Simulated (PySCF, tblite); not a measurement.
# C₄H₃Br₂N₃: geometry, infrared bands and NMR shifts

Wanted: the infrared bands and NMR shifts of C₄H₃Br₂N₃ (`Cc1nnnc(Br)c1Br`), by calculation.

Programs: tblite 0.8.0 and PySCF 2.14.0, with density-fitted response routines of our own. Each step states its level of theory. These are calculated values for one molecule in the gas phase, unless marked as measured. Atoms count from 0, in the outputs and in this text.

## Step 1: Starting geometry

12 atoms, charge 0, multiplicity 1; geometry from: force field or distance geometry start.

Bonds of the start (Å): C0–C1 1.48, C1–N2 1.37, N2–N3 1.30, N3–N4 1.29, N4–C5 1.35, C5–Br6 1.91, C5–C7 1.36, C7–Br8 1.89, C7–C1 1.38, C0–H9 1.10, C0–H10 1.10, C0–H11 1.10.

## Step 2: Optimising the geometry with GFN2-xTB

What the job is given:

```
{"job": {"kind": "relax", "xc": "GFN2-xTB", "basis": "xTB"}, "charge": 0, "multiplicity": 1}
C     -1.862400    -0.214600     0.031800
C     -0.382200    -0.330600     0.055400
N      0.102500    -1.579500     0.325300
N      1.383100    -1.783000     0.363700
N      2.249600    -0.838400     0.188100
C      1.804200     0.411300    -0.080200
Br     3.183600     1.710900    -0.340600
C      0.478900     0.731400    -0.144300
Br    -0.174000     2.465800    -0.508100
H     -2.348900    -1.181000     0.233400
H     -2.212000     0.124400    -0.953500
H     -2.221200     0.482700     0.803100
```

Run with:

```console
> OMP_NUM_THREADS=1 python probes_run.py task.json out
```

This one command runs all jobs of the session in turn.

Output:

```text
step      E/eV     max force
  0    -733.81457    2.241
  1    -733.92382    0.665
  2    -733.93367    0.244
  3    -733.93900    0.160
  4    -733.94113    0.158
  5    -733.94245    0.082
  6    -733.94295    0.066
  7    -733.94321    0.039
  8    -733.94334    0.039
  9    -733.94345    0.037
 10    -733.94354    0.029
 11    -733.94362    0.022
 12    -733.94366    0.026
 13    -733.94370    0.021
 14    -733.94373    0.014
 15    -733.94375    0.012
 16    -733.94376    0.008
```

Step by step:

| step | energy from step 0 (eV) | largest force (eV/Å) |
| --- | --- | --- |
| 0 | 0.0000 | 2.2411 |
| 1 | -0.1092 | 0.6654 |
| 2 | -0.1191 | 0.2440 |
| 3 | -0.1244 | 0.1598 |
| 4 | -0.1266 | 0.1575 |
| 5 | -0.1279 | 0.0822 |
| 6 | -0.1284 | 0.0660 |
| 7 | -0.1286 | 0.0392 |
| 8 | -0.1288 | 0.0389 |
| 9 | -0.1289 | 0.0365 |
| 10 | -0.1290 | 0.0292 |
| 11 | -0.1291 | 0.0217 |
| 12 | -0.1291 | 0.0258 |
| 13 | -0.1291 | 0.0215 |
| 14 | -0.1292 | 0.0136 |
| 15 | -0.1292 | 0.0121 |
| 16 | -0.1292 | 0.0081 |

Close pairs (by a distance rule), those that changed most:

| bond | before (Å) | after (Å) | change (Å) |
| --- | --- | --- | --- |
| C1–N2 | 1.367 | 1.331 | -0.036 |
| N4–C5 | 1.354 | 1.322 | -0.032 |
| C5–C7 | 1.365 | 1.393 | +0.028 |
| C5–Br6 | 1.913 | 1.885 | -0.028 |
| C1–C7 | 1.382 | 1.402 | +0.020 |
| N2–N3 | 1.297 | 1.281 | -0.016 |
| C0–H9 | 1.101 | 1.086 | -0.015 |
| C0–H11 | 1.100 | 1.090 | -0.010 |

The next job starts from the end point, and lists it.

## Step 3: Vibrational analysis with GFN2-xTB

What the job is given:

```
{"job": {"kind": "ir", "xc": "GFN2-xTB", "basis": "xTB"}, "charge": 0, "multiplicity": 1}
C     -1.877372    -0.225241     0.035143
C     -0.401771    -0.362989     0.070047
N      0.110768    -1.565900     0.318604
N      1.375096    -1.766645     0.366514
N      2.229147    -0.825008     0.177886
C      1.825137     0.407157    -0.076935
Br     3.158765     1.712941    -0.339291
C      0.468041     0.714809    -0.146403
Br    -0.154639     2.460404    -0.506532
H     -2.333652    -1.190513     0.232004
H     -2.195475     0.142812    -0.939890
H     -2.202848     0.497488     0.782827
```

Output:

```text
mode    cm-1     km/mol
  1      53.6      1.84
  2     107.2      0.05
  3     113.9      1.58
  4     171.6      3.69
  5     191.9      3.31
  6     217.9      7.29
  7     268.9      0.47
  8     346.2      3.87
  9     417.6      2.08
 10     493.4      0.01
 11     517.5      1.60
 12     560.6      2.10
 13     729.8      3.29
 14     734.5     10.60
 15     896.6     14.76
 16     997.1      4.83
 17    1010.4      7.56
 18    1052.7     70.94
 19    1115.8     11.16
 20    1198.6     70.62
 21    1298.8     24.33
 22    1358.0      7.12
 23    1385.0      1.76
 24    1395.6    126.15
 25    1438.8    128.98
 26    1441.3     22.13
 27    1465.1    154.87
 28    3006.9      1.95
 29    3019.5     13.94
 30    3072.6      0.98
```

The strongest bands and the atoms that carry them (share of the mass-weighted mode):

| cm⁻¹ | km/mol | atoms |
| --- | --- | --- |
| 897 | 14.8 | N3 21 %, C0 21 %, C5 16 %, C7 14 % |
| 1053 | 70.9 | C7 42 %, N2 29 %, N4 20 % |
| 1199 | 70.6 | C5 37 %, N3 19 %, N4 12 %, C7 11 % |
| 1299 | 24.3 | N4 22 %, N2 21 %, N3 19 %, C1 12 % |
| 1396 | 126.2 | C1 28 %, C5 18 %, N4 12 % |
| 1439 | 129.0 | H11 17 %, H10 17 %, C7 16 %, C1 15 % |
| 1441 | 22.1 | H9 53 %, H11 21 %, H10 21 % |
| 1465 | 154.9 | C1 19 %, C7 18 %, H11 13 %, H10 13 % |

## Step 4: NMR shieldings: PBE0/pcSseg-1

Settings changed since step 3:

```diff
@@ -1,2 +1,2 @@
-{"job": {"kind": "ir", "xc": "GFN2-xTB", "basis": "xTB"}, "charge": 0, "multiplicity": 1}
+{"job": {"kind": "nmr", "xc": "PBE0", "basis": "pcSseg-1"}, "charge": 0, "multiplicity": 1}
 C     -1.877372    -0.225241     0.035143
```

Method: GIAO PBE0/pcSseg-1 NMR shielding, non-relativistic, gas phase.

Output:

```text
coarse grid: 58160 points
cycle   1  E = -5465.1030954807  dE = -6.205e-01  |g| = 1.075e+00  |ddm| = 4.154e+00
cycle   2  E = -5465.0547278595  dE =  4.837e-02  |g| = 8.179e-01  |ddm| = 1.436e+00
cycle   3  E = -5465.1193050292  dE = -6.458e-02  |g| = 4.658e-01  |ddm| = 1.280e+00
cycle   4  E = -5465.1717756258  dE = -5.247e-02  |g| = 1.135e-01  |ddm| = 5.589e-01
cycle   5  E = -5465.1741004852  dE = -2.325e-03  |g| = 3.804e-02  |ddm| = 1.247e-01
cycle   6  E = -5465.1743882763  dE = -2.878e-04  |g| = 6.592e-03  |ddm| = 3.425e-02
cycle   7  E = -5465.1743954071  dE = -7.131e-06  |g| = 2.204e-03  |ddm| = 7.272e-03
final grid: 120072 points
cycle   8  E = -5465.1744256241  dE =  1.019e-06  |g| = 3.053e-03  |ddm| = 5.226e-03
cycle   9  E = -5465.1744216842  dE =  3.940e-06  |g| = 5.097e-03  |ddm| = 7.956e-03
cycle  10  E = -5465.1744275913  dE = -5.907e-06  |g| = 8.186e-04  |ddm| = 5.588e-03
cycle  11  E = -5465.1744277478  dE = -1.566e-07  |g| = 9.836e-05  |ddm| = 7.873e-04
cycle  12  E = -5465.1744277500  dE = -2.152e-09  |g| = 1.329e-05  |ddm| = 9.202e-05
cycle  13  E = -5465.1744277500  dE = -4.457e-11  |g| = 5.232e-06  |ddm| = 1.590e-05
converged SCF energy = -5465.1744277500

GIAO shielding tensors (ppm)
atom      isotropic    diamagn.    paramagn.     s11        s22        s33       span
  0 C      161.023     247.398     -86.375    144.966    154.635    183.468     38.501
  1 C       22.125     250.787    -228.662    -85.220     11.250    140.346    225.567
  2 N     -155.551     325.001    -480.552   -453.828   -209.154    196.328    650.156
  3 N     -249.756     310.695    -560.451   -703.275   -217.891    171.899    875.174
  4 N     -160.102     324.566    -484.667   -453.931   -213.090    186.716    640.647
  5 C        9.843     244.798    -234.955    -77.648     31.033     76.144    153.792
  6 Br    1834.686    3120.072   -1285.386   1372.297   1419.770   2711.992   1339.695
  7 C       32.829     256.702    -223.872    -47.634     36.662    109.461    157.095
  8 Br    2005.025    3120.895   -1115.870   1702.905   1720.224   2591.945    889.040
  9 H       28.479      27.729       0.750     23.429     26.039     35.970     12.540
 10 H       28.806      28.076       0.731     23.567     29.619     33.232      9.665
 11 H       28.808      28.084       0.724     23.562     29.637     33.226      9.664
```

Run time: 42 s. Hardware: 1 thread of Arm Neoverse V1, shared host; peak memory 0.94 GiB.

Shifts follow as δ = σ(reference) − σ, with reference shieldings (ppm) from runs at the same level and on the same kind of geometry: ¹H TMS 31.72, ¹³C TMS 186.9, ¹⁵N NH3 267.7, ⁷⁹Br HBr 2622. The references are single molecules in the gas phase, so shifts against H2O, NH3, PH3, H3PO4 or CFCl3 are not on the usual liquid scales and can be off by tens of ppm. Atoms listed in one row are averaged.

| atoms | environment | σ (ppm) | δ (ppm) | δ scaled to CDCl3 |
| --- | --- | --- | --- | --- |
| C5 | aromatic carbon bearing bromine | 9.8 | 177.1 | 156.1 |
| C1 | substituted aromatic carbon next to a ring nitrogen | 22.1 | 164.8 | 158.9 |
| C7 | aromatic carbon bearing bromine | 32.8 | 154.1 | 133.6 |
| C0 | methyl carbon on an aromatic ring | 161.0 | 25.9 | 23.4 |
| H9, H10, H11 | hydrogen on a methyl carbon on an aromatic ring | 28.70 | 3.02 | 2.95 |
| N3 | pyridine-type ring nitrogen | -249.8 | 517.5 | – |
| N4 | pyridine-type ring nitrogen | -160.1 | 427.8 | – |
| N2 | pyridine-type ring nitrogen | -155.6 | 423.3 | – |
| Br6 | bromine bonded to C | 1835 | 787 | – |
| Br8 | bromine bonded to C | 2005 | 617 | – |

The scaled column applies a straight-line fit of computed shieldings to shifts measured in CDCl3, with any fitted terms for Cl, Br or S neighbours (root-mean-square error 0.16 ppm for H, 1.9 ppm for C).

Charges from the same density, by scheme (e):

| atoms | Mulliken | IAO | Hirshfeld | ESP fit |
| --- | --- | --- | --- | --- |
| C0 | -0.14 | -0.44 | -0.12 | -0.98 |
| C1 | 0.22 | 0.15 | 0.08 | 1.50 |
| N2 | -0.29 | -0.17 | -0.10 | -0.70 |
| N3 | 0.00 | 0.00 | -0.03 | 0.17 |
| N4 | -0.27 | -0.16 | -0.11 | -0.59 |
| C5 | 0.32 | 0.05 | 0.05 | 0.93 |
| Br6 | 0.01 | 0.08 | 0.03 | -0.09 |
| C7 | -0.28 | -0.11 | -0.01 | -1.05 |
| Br8 | -0.02 | 0.07 | 0.05 | 0.11 |

Mayer bond orders: C0–C1 1.08, C1–N2 1.37, N2–N3 1.39, N3–N4 1.37, N4–C5 1.38, C5–Br6 1.13, C5–C7 1.16, C7–Br8 1.13, C7–C1 1.18.

Ring of atoms C1, N2, N3, N4, C5, C7: NICS(0) -4.5, NICS(1) -10.6, NICS(1)zz -23.5 ppm (means of both faces).

## Step 5: What came out

| quantity | value |
| --- | --- |
| strongest single infrared mode (GFN2-xTB) | 1465 cm⁻¹, 155 km/mol |
| zero-point energy (GFN2-xTB) | 43.0 kcal/mol |
| ¹³C shifts against TMS (PBE0/pcSseg-1) | 177.1, 164.8, 154.1, 25.9 ppm |
| ¹H shifts against TMS (PBE0/pcSseg-1, means over atoms taken as alike) | 3.02 ppm |
| ¹⁵N shifts against NH3 (PBE0/pcSseg-1) | 517.5, 427.8, 423.3 ppm |
| ⁷⁹Br shifts against HBr (PBE0/pcSseg-1) | 787, 617 ppm |

The optimisation took 16 steps and gained 0.129 eV; among the close pairs (by a distance rule), C1–N2 changed most, from 1.367 to 1.331 Å. No mode is imaginary among the 30: a minimum at this level. The strongest single mode, at 1465 cm⁻¹, is spread over several atoms, C1, C7, H11, H10 among them. Unscaled tight-binding wavenumbers are off by several per cent, some by more. Its intensities can rank the bands wrongly. C5, C7 stand next to heavy halogen, whose spin-orbit shielding this run leaves out, so the computed shift lies too far downfield, most of all for carbon beside Br or I. At PBE0/pcSseg-1: Shielding is most anisotropic at Br6 (span 1340 ppm, paramagnetic term -1285 ppm). NICS(1)zz of -23 ppm above the planar ring from C1 marks a diatropic (aromatic) ring current. Spin-orbit coupling is left out, which matters for shieldings and couplings at and beside the heavy atoms.
